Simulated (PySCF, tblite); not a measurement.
# BHSe: diradical character, part 3 of 4

tblite 0.8.0 and PySCF 2.14.0. Atoms count from 0.

### 12 Diradical character (BHSe (+2) (triplet)): r2SCAN/def2-TZVP, other SCF options, geometry of multiplicity 3

Job settings and geometry (Å):

```
{"job": {"kind": "bs", "xc": "r2SCAN", "basis": "def2-TZVP", "rks": true, "grid": 2, "scf": {"max_cycle": 61}}, "charge": 2, "high_spin_multiplicity": 3}
B      1.406676    -0.267818    -0.002862
Se    -0.181798     0.681725    -0.023910
H     -1.201917    -0.418982     0.001665
```

Level: r2SCAN/def2-TZVP high-spin, broken-symmetry and restricted single points, gas phase.

What it wrote:

```text
high-spin state, multiplicity 3
final grid: 29656 points
cycle   1  E = -2425.8071736030  dE =  3.111e-01  |g| = 4.021e-01  |ddm| = 1.199e+00
cycle   2  E = -2425.8605629654  dE = -5.339e-02  |g| = 3.642e-01  |ddm| = 7.362e-01
cycle   3  E = -2425.8941782380  dE = -3.362e-02  |g| = 4.009e-02  |ddm| = 2.591e-01
cycle   4  E = -2425.8943324490  dE = -1.542e-04  |g| = 3.608e-02  |ddm| = 8.502e-02
cycle   5  E = -2425.8952416028  dE = -9.092e-04  |g| = 9.532e-03  |ddm| = 4.618e-02
cycle   6  E = -2425.8953071805  dE = -6.558e-05  |g| = 2.483e-03  |ddm| = 1.169e-02
cycle   7  E = -2425.8953114996  dE = -4.319e-06  |g| = 6.334e-04  |ddm| = 2.866e-03
cycle   8  E = -2425.8953118666  dE = -3.670e-07  |g| = 1.485e-04  |ddm| = 9.150e-04
cycle   9  E = -2425.8953118983  dE = -3.167e-08  |g| = 4.836e-05  |ddm| = 2.937e-04
cycle  10  E = -2425.8953119025  dE = -4.211e-09  |g| = 1.444e-05  |ddm| = 1.191e-04
converged SCF energy = -2425.8953119025

broken-symmetry state, M_S = 0, start: spins of the second site flipped
final grid: 29656 points
cycle   1  E = -2425.8898835458  dE = -4.607e-03  |g| = 1.323e-02  |ddm| = 1.040e-01
cycle   2  E = -2425.8899740982  dE = -9.055e-05  |g| = 9.663e-03  |ddm| = 2.597e-02
cycle   3  E = -2425.8900189368  dE = -4.484e-05  |g| = 6.441e-03  |ddm| = 1.646e-02
cycle   4  E = -2425.8900460428  dE = -2.711e-05  |g| = 7.091e-04  |ddm| = 6.500e-03
cycle   5  E = -2425.8900464606  dE = -4.178e-07  |g| = 2.284e-04  |ddm| = 1.482e-03
cycle   6  E = -2425.8900465851  dE = -1.245e-07  |g| = 1.398e-04  |ddm| = 8.758e-04
cycle   7  E = -2425.8900466835  dE = -9.840e-08  |g| = 1.207e-04  |ddm| = 9.271e-04
cycle   8  E = -2425.8900467432  dE = -5.973e-08  |g| = 1.129e-04  |ddm| = 5.948e-04
cycle   9  E = -2425.8900469392  dE = -1.960e-07  |g| = 1.064e-04  |ddm| = 2.119e-03
cycle  10  E = -2425.8900473705  dE = -4.313e-07  |g| = 8.333e-05  |ddm| = 5.625e-03
cycle  11  E = -2425.8900478026  dE = -4.320e-07  |g| = 4.763e-05  |ddm| = 9.272e-03
cycle  12  E = -2425.8900478584  dE = -5.584e-08  |g| = 3.015e-05  |ddm| = 2.358e-03
cycle  13  E = -2425.8900478984  dE = -3.998e-08  |g| = 1.328e-05  |ddm| = 3.456e-03
cycle  14  E = -2425.8900479009  dE = -2.497e-09  |g| = 6.561e-06  |ddm| = 1.053e-03
converged SCF energy = -2425.8900479009

<S^2> high spin = 2.0061, broken symmetry = 1.0091
E(HS) - E(BS) = -1155.31 cm-1
J_noodleman = 1155.31 cm-1
J_unprojected = 577.66 cm-1
J_yamaguchi = 1158.76 cm-1

restricted closed-shell singlet
final grid: 29656 points
cycle   1  E = -2424.0661111352  dE =  1.704e+00  |g| = 2.071e+00  |ddm| = 2.291e+00
cycle   2  E = -2423.7427879580  dE =  3.233e-01  |g| = 2.496e+00  |ddm| = 3.605e+00
cycle   3  E = -2425.5341090608  dE = -1.791e+00  |g| = 7.256e-01  |ddm| = 2.034e+00
cycle   4  E = -2425.7556383524  dE = -2.215e-01  |g| = 5.624e-01  |ddm| = 1.501e+00
cycle   5  E = -2425.8335257785  dE = -7.789e-02  |g| = 3.185e-01  |ddm| = 3.295e-01
cycle   6  E = -2425.8554414068  dE = -2.192e-02  |g| = 1.992e-01  |ddm| = 1.534e-01
cycle   7  E = -2425.8707864986  dE = -1.535e-02  |g| = 2.187e-02  |ddm| = 1.969e-01
cycle   8  E = -2425.8709396426  dE = -1.531e-04  |g| = 7.295e-03  |ddm| = 3.063e-02
cycle   9  E = -2425.8709589875  dE = -1.934e-05  |g| = 2.115e-03  |ddm| = 6.768e-03
cycle  10  E = -2425.8709605646  dE = -1.577e-06  |g| = 5.542e-04  |ddm| = 2.657e-03
cycle  11  E = -2425.8709606805  dE = -1.160e-07  |g| = 1.133e-04  |ddm| = 5.496e-04
cycle  12  E = -2425.8709606862  dE = -5.705e-09  |g| = 9.320e-06  |ddm| = 1.273e-04
converged SCF energy = -2425.8709606862
```

Wall time 13 s (1 thread of Arm Neoverse V1, shared host); peak memory 0.33 GiB.

Diagnosis: the input is at fault (wrong charge), so its values are no properties of the molecule.

### 13 Diradical character: CASSCF and SC-NEVPT2/def2-TZVP (2,2), geometry of multiplicity 1

Job settings and geometry (Å):

```
{"job": {"kind": "cas", "basis": "def2-TZVP", "active": "magnetic"}, "charge": 0, "high_spin_multiplicity": 3}
B      1.311019    -0.364675     0.002395
Se    -0.258073     0.809408    -0.028456
H     -1.029985    -0.449808     0.000954
```

Method: CASSCF and SC-NEVPT2/def2-TZVP spin states, gas phase.

What it wrote:

```text
start orbitals: natural orbitals of the high-spin HF determinant (converged)
active space: 2 electrons in 2 orbitals, 19 closed; orbitals optimised for multiplicities 3 1
macro   0  E = -2425.0099759106  dE =  0.000e+00  |g| = 1.443e-01
macro   1  E = -2425.0138803021  dE = -3.904e-03  |g| = 4.152e-02
macro   2  E = -2425.0144608227  dE = -5.805e-04  |g| = 1.399e-02
macro   3  E = -2425.0145047540  dE = -4.393e-05  |g| = 6.006e-03
macro   4  E = -2425.0145170206  dE = -1.227e-05  |g| = 3.232e-03
macro   5  E = -2425.0145183746  dE = -1.354e-06  |g| = 1.653e-03
macro   6  E = -2425.0145186203  dE = -2.457e-07  |g| = 4.682e-04
macro   7  E = -2425.0145186373  dE = -1.703e-08  |g| = 1.133e-04
CASSCF converged, mean energy = -2425.0145186373
2S+1 = 3  root 0  E(CAS) = -2424.99301998  E(NEVPT2) = -2425.31111029  occupations 1.000 1.000
2S+1 = 1  root 0  E(CAS) = -2425.03601729  E(NEVPT2) = -2425.36400967  occupations 1.892 0.108
2S+1 = 1  root 1  E(CAS) = -2424.85371240  E(NEVPT2) = -2425.23645389  occupations 1.014 0.986
2S+1 = 1  root 2  E(CAS) = -2424.72844995  E(NEVPT2) = -2425.10534640  occupations 1.892 0.108
D(spin-spin) = -0.3888 cm-1, E/D = 0.199
D(spin-orbit) = -0.0340 cm-1, D(total) = -0.3718 cm-1, E/D = 0.163
```

It took 2.7 s on 1 thread of Arm Neoverse V1, shared host; peak memory 0.33 GiB.

From this job:

| quantity | value |
| --- | --- |
| low less high spin (NEVPT2) | -33.2 kcal/mol |
| diradical index y0 | 0.11 |
| zero-field D | -0.372 cm⁻¹ |

### 14 Diradical character: CASSCF and SC-NEVPT2/def2-TZVP (2,2), geometry of multiplicity 1

Job settings and geometry (Å):

```
{"job": {"kind": "cas", "basis": "def2-TZVP", "active": "natural", "max": 8, "thr": 0.006, "orbitals": "high"}, "charge": 0, "high_spin_multiplicity": 3}
B      1.311019    -0.364675     0.002395
Se    -0.258073     0.809408    -0.028456
H     -1.029985    -0.449808     0.000954
```

Method: CASSCF and SC-NEVPT2/def2-TZVP spin states, gas phase.

What it wrote:

```text
start orbitals: natural orbitals of the high-spin HF determinant (converged)
active space: 2 electrons in 2 orbitals, 19 closed; orbitals optimised for multiplicities 3
macro   0  E = -2424.9967158738  dE =  0.000e+00  |g| = 1.384e-02
macro   1  E = -2424.9967734295  dE = -5.756e-05  |g| = 5.444e-03
macro   2  E = -2424.9967870739  dE = -1.364e-05  |g| = 2.124e-03
macro   3  E = -2424.9967881648  dE = -1.091e-06  |g| = 8.724e-04
macro   4  E = -2424.9967883903  dE = -2.256e-07  |g| = 3.510e-04
macro   5  E = -2424.9967884123  dE = -2.200e-08  |g| = 1.885e-04
CASSCF converged, mean energy = -2424.9967884123
2S+1 = 3  root 0  E(CAS) = -2424.99678841  E(NEVPT2) = -2425.31239275  occupations 1.000 1.000
2S+1 = 1  root 0  E(CAS) = -2425.02250175  E(NEVPT2) = -2425.35918474  occupations 1.895 0.105
2S+1 = 1  root 1  E(CAS) = -2424.87204293  E(NEVPT2) = -2425.24002658  occupations 1.015 0.985
2S+1 = 1  root 2  E(CAS) = -2424.74231673  E(NEVPT2) = -2425.10979031  occupations 1.895 0.105
D(spin-spin) = -0.3677 cm-1, E/D = 0.289
D(spin-orbit) = -0.0349 cm-1, D(total) = -0.3503 cm-1, E/D = 0.253
```

Wall time 1.8 s (1 thread of Arm Neoverse V1, shared host); peak memory 0.33 GiB.

J and the spin gap of this run are not to be taken as properties: the orbitals were optimised for multiplicity 3 alone, so the other state lies too high.

### 15 Diradical character: HF/def2-TZVP, geometry of multiplicity 1

Job settings and geometry (Å):

```
{"job": {"kind": "bs", "xc": "HF", "basis": "def2-TZVP", "rks": true, "grid": 1}, "charge": 0, "high_spin_multiplicity": 3}
B      1.311019    -0.364675     0.002395
Se    -0.258073     0.809408    -0.028456
H     -1.029985    -0.449808     0.000954
```

Method: HF/def2-TZVP high-spin, broken-symmetry and restricted single points, gas phase.

What it wrote:

```text
high-spin state, multiplicity 3
final grid: 29656 points
cycle   1  E = -2424.9152534269  dE = -7.987e-01  |g| = 2.124e-01  |ddm| = 1.303e+00
cycle   2  E = -2424.9729724410  dE = -5.772e-02  |g| = 1.085e-01  |ddm| = 5.362e-01
cycle   3  E = -2424.9873985900  dE = -1.443e-02  |g| = 5.405e-02  |ddm| = 1.526e-01
cycle   4  E = -2424.9962766867  dE = -8.878e-03  |g| = 2.547e-02  |ddm| = 1.701e-01
cycle   5  E = -2424.9983817664  dE = -2.105e-03  |g| = 1.474e-02  |ddm| = 7.271e-02
cycle   6  E = -2424.9989280651  dE = -5.463e-04  |g| = 8.039e-03  |ddm| = 3.316e-02
cycle   7  E = -2424.9991646153  dE = -2.366e-04  |g| = 3.485e-03  |ddm| = 2.813e-02
cycle   8  E = -2424.9992140438  dE = -4.943e-05  |g| = 1.582e-03  |ddm| = 1.332e-02
cycle   9  E = -2424.9992250000  dE = -1.096e-05  |g| = 6.049e-04  |ddm| = 6.497e-03
cycle  10  E = -2424.9992264672  dE = -1.467e-06  |g| = 2.742e-04  |ddm| = 2.181e-03
cycle  11  E = -2424.9992267501  dE = -2.829e-07  |g| = 1.291e-04  |ddm| = 8.783e-04
cycle  12  E = -2424.9992268126  dE = -6.246e-08  |g| = 5.456e-05  |ddm| = 4.128e-04
cycle  13  E = -2424.9992268240  dE = -1.145e-08  |g| = 2.386e-05  |ddm| = 1.844e-04
cycle  14  E = -2424.9992268262  dE = -2.191e-09  |g| = 8.990e-06  |ddm| = 8.976e-05
converged SCF energy = -2424.9992268262

broken-symmetry state, M_S = 0, start: spins of the second site flipped
final grid: 14984 points
cycle   1  E = -2425.0046811719  dE = -3.392e-02  |g| = 6.368e-02  |ddm| = 2.004e-01
cycle   2  E = -2425.0161021377  dE = -1.142e-02  |g| = 3.970e-02  |ddm| = 1.080e-01
cycle   3  E = -2425.0239025488  dE = -7.800e-03  |g| = 1.930e-02  |ddm| = 1.343e-01
cycle   4  E = -2425.0255878209  dE = -1.685e-03  |g| = 1.131e-02  |ddm| = 6.060e-02
cycle   5  E = -2425.0263307930  dE = -7.430e-04  |g| = 3.998e-03  |ddm| = 5.877e-02
cycle   6  E = -2425.0264094279  dE = -7.863e-05  |g| = 1.744e-03  |ddm| = 1.889e-02
cycle   7  E = -2425.0264243064  dE = -1.488e-05  |g| = 7.364e-04  |ddm| = 9.014e-03
cycle   8  E = -2425.0264264490  dE = -2.143e-06  |g| = 3.192e-04  |ddm| = 3.889e-03
cycle   9  E = -2425.0264267669  dE = -3.179e-07  |g| = 1.298e-04  |ddm| = 9.265e-04
cycle  10  E = -2425.0264268302  dE = -6.328e-08  |g| = 4.878e-05  |ddm| = 4.949e-04
cycle  11  E = -2425.0264268384  dE = -8.224e-09  |g| = 2.277e-05  |ddm| = 1.758e-04
converged SCF energy = -2425.0264268384

<S^2> high spin = 2.0135, broken symmetry = 0.4179
E(HS) - E(BS) = 5969.71 cm-1
J_noodleman = -5969.71 cm-1
J_unprojected = -2984.86 cm-1
J_yamaguchi = -3741.35 cm-1

restricted closed-shell singlet
final grid: 14984 points
cycle   1  E = -2425.0207250657  dE = -1.187e-02  |g| = 3.626e-02  |ddm| = 3.379e-01
cycle   2  E = -2425.0215739876  dE = -8.489e-04  |g| = 1.222e-02  |ddm| = 8.646e-02
cycle   3  E = -2425.0217157324  dE = -1.417e-04  |g| = 4.204e-03  |ddm| = 4.210e-02
cycle   4  E = -2425.0217287074  dE = -1.298e-05  |g| = 1.771e-03  |ddm| = 1.045e-02
cycle   5  E = -2425.0217314084  dE = -2.701e-06  |g| = 7.039e-04  |ddm| = 3.786e-03
cycle   6  E = -2425.0217323189  dE = -9.105e-07  |g| = 2.379e-04  |ddm| = 2.677e-03
cycle   7  E = -2425.0217324331  dE = -1.142e-07  |g| = 8.599e-05  |ddm| = 9.711e-04
cycle   8  E = -2425.0217324441  dE = -1.102e-08  |g| = 3.946e-05  |ddm| = 2.409e-04
cycle   9  E = -2425.0217324474  dE = -3.299e-09  |g| = 1.475e-05  |ddm| = 1.372e-04
converged SCF energy = -2425.0217324474
```

Run time: 0.9 s. Hardware: 1 thread of Arm Neoverse V1, shared host; peak memory 0.33 GiB.

J and the spin gap of this run are not to be taken as properties: the broken-symmetry state has ⟨S²⟩ 0.42 where antiparallel sites give about 1.0, so the electrons meant to stay apart are largely paired.

From this job:

| quantity | value |
| --- | --- |
| closed shell less high spin | -14.1 kcal/mol |

### 16 Diradical character: r2SCAN/def2-TZVP, geometry of multiplicity 1

Job settings and geometry (Å):

```
{"job": {"kind": "bs", "xc": "r2SCAN", "basis": "def2-TZVP", "rks": true, "grid": 2}, "charge": 0, "high_spin_multiplicity": 3}
B      1.311019    -0.364675     0.002395
Se    -0.258073     0.809408    -0.028456
H     -1.029985    -0.449808     0.000954
```

With the program's defaults for keys left out, this is: r2SCAN/def2-TZVP high-spin, broken-symmetry and restricted single points, gas phase.

What it wrote:

```text
high-spin state, multiplicity 3
final grid: 29656 points
cycle   1  E = -2426.8318872831  dE = -1.618e-02  |g| = 1.014e-01  |ddm| = 2.353e-01
cycle   2  E = -2426.8287338430  dE =  3.153e-03  |g| = 1.158e-01  |ddm| = 1.331e-01
cycle   3  E = -2426.8330323040  dE = -4.298e-03  |g| = 3.556e-02  |ddm| = 1.106e-01
cycle   4  E = -2426.8340532411  dE = -1.021e-03  |g| = 2.071e-03  |ddm| = 3.697e-02
cycle   5  E = -2426.8340567309  dE = -3.490e-06  |g| = 1.012e-03  |ddm| = 3.137e-03
cycle   6  E = -2426.8340576752  dE = -9.444e-07  |g| = 3.690e-04  |ddm| = 1.414e-03
cycle   7  E = -2426.8340578569  dE = -1.816e-07  |g| = 1.591e-04  |ddm| = 7.890e-04
cycle   8  E = -2426.8340578957  dE = -3.881e-08  |g| = 6.199e-05  |ddm| = 3.708e-04
cycle   9  E = -2426.8340579002  dE = -4.520e-09  |g| = 1.750e-05  |ddm| = 1.190e-04
converged SCF energy = -2426.8340579002

broken-symmetry state, M_S = 0, start: spins of the second site flipped
final grid: 29656 points
cycle   1  E = -2426.8678882766  dE = -5.287e-02  |g| = 6.551e-02  |ddm| = 5.289e-01
cycle   2  E = -2426.8701172144  dE = -2.229e-03  |g| = 5.399e-02  |ddm| = 1.351e-01
cycle   3  E = -2426.8714969872  dE = -1.380e-03  |g| = 3.373e-02  |ddm| = 7.448e-02
cycle   4  E = -2426.8724366417  dE = -9.397e-04  |g| = 1.175e-02  |ddm| = 4.832e-02
cycle   5  E = -2426.8726724592  dE = -2.358e-04  |g| = 4.576e-03  |ddm| = 2.654e-02
cycle   6  E = -2426.8727553659  dE = -8.291e-05  |g| = 2.707e-03  |ddm| = 1.902e-02
cycle   7  E = -2426.8727919518  dE = -3.659e-05  |g| = 1.382e-03  |ddm| = 1.445e-02
cycle   8  E = -2426.8728044163  dE = -1.246e-05  |g| = 8.127e-04  |ddm| = 1.124e-02
cycle   9  E = -2426.8728060734  dE = -1.657e-06  |g| = 2.304e-04  |ddm| = 3.300e-03
cycle  10  E = -2426.8728064471  dE = -3.738e-07  |g| = 5.252e-05  |ddm| = 2.349e-03
cycle  11  E = -2426.8728064564  dE = -9.215e-09  |g| = 2.120e-05  |ddm| = 3.386e-04
converged SCF energy = -2426.8728064564

<S^2> high spin = 2.0127, broken symmetry = 0.2412
E(HS) - E(BS) = 8504.33 cm-1
J_noodleman = -8504.33 cm-1
J_unprojected = -4252.16 cm-1
J_yamaguchi = -4800.63 cm-1

restricted closed-shell singlet
final grid: 29656 points
cycle   1  E = -2426.8686111396  dE = -8.858e-03  |g| = 8.287e-02  |ddm| = 5.826e-01
cycle   2  E = -2426.8685665697  dE =  4.457e-05  |g| = 8.227e-02  |ddm| = 3.156e-01
cycle   3  E = -2426.8708822706  dE = -2.316e-03  |g| = 4.851e-02  |ddm| = 1.551e-01
cycle   4  E = -2426.8716207684  dE = -7.385e-04  |g| = 3.871e-03  |ddm| = 4.254e-02
cycle   5  E = -2426.8716252135  dE = -4.445e-06  |g| = 1.912e-03  |ddm| = 6.300e-03
cycle   6  E = -2426.8716267138  dE = -1.500e-06  |g| = 3.438e-04  |ddm| = 2.475e-03
cycle   7  E = -2426.8716267508  dE = -3.700e-08  |g| = 2.062e-04  |ddm| = 7.425e-04
cycle   8  E = -2426.8716267640  dE = -1.321e-08  |g| = 9.640e-06  |ddm| = 2.563e-04
cycle   9  E = -2426.8716267641  dE = -5.457e-11  |g| = 3.416e-06  |ddm| = 4.033e-05
converged SCF energy = -2426.8716267641
```

Run time: 11 s. Hardware: 1 thread of Arm Neoverse V1, shared host; peak memory 0.33 GiB.

J and the spin gap of this run are not to be taken as properties: the broken-symmetry state has ⟨S²⟩ 0.24 where antiparallel sites give about 1.0, so the electrons meant to stay apart are largely paired.

In short:

| quantity | value |
| --- | --- |
| closed shell less high spin | -23.6 kcal/mol |

(Continued in part 4 of 4.)
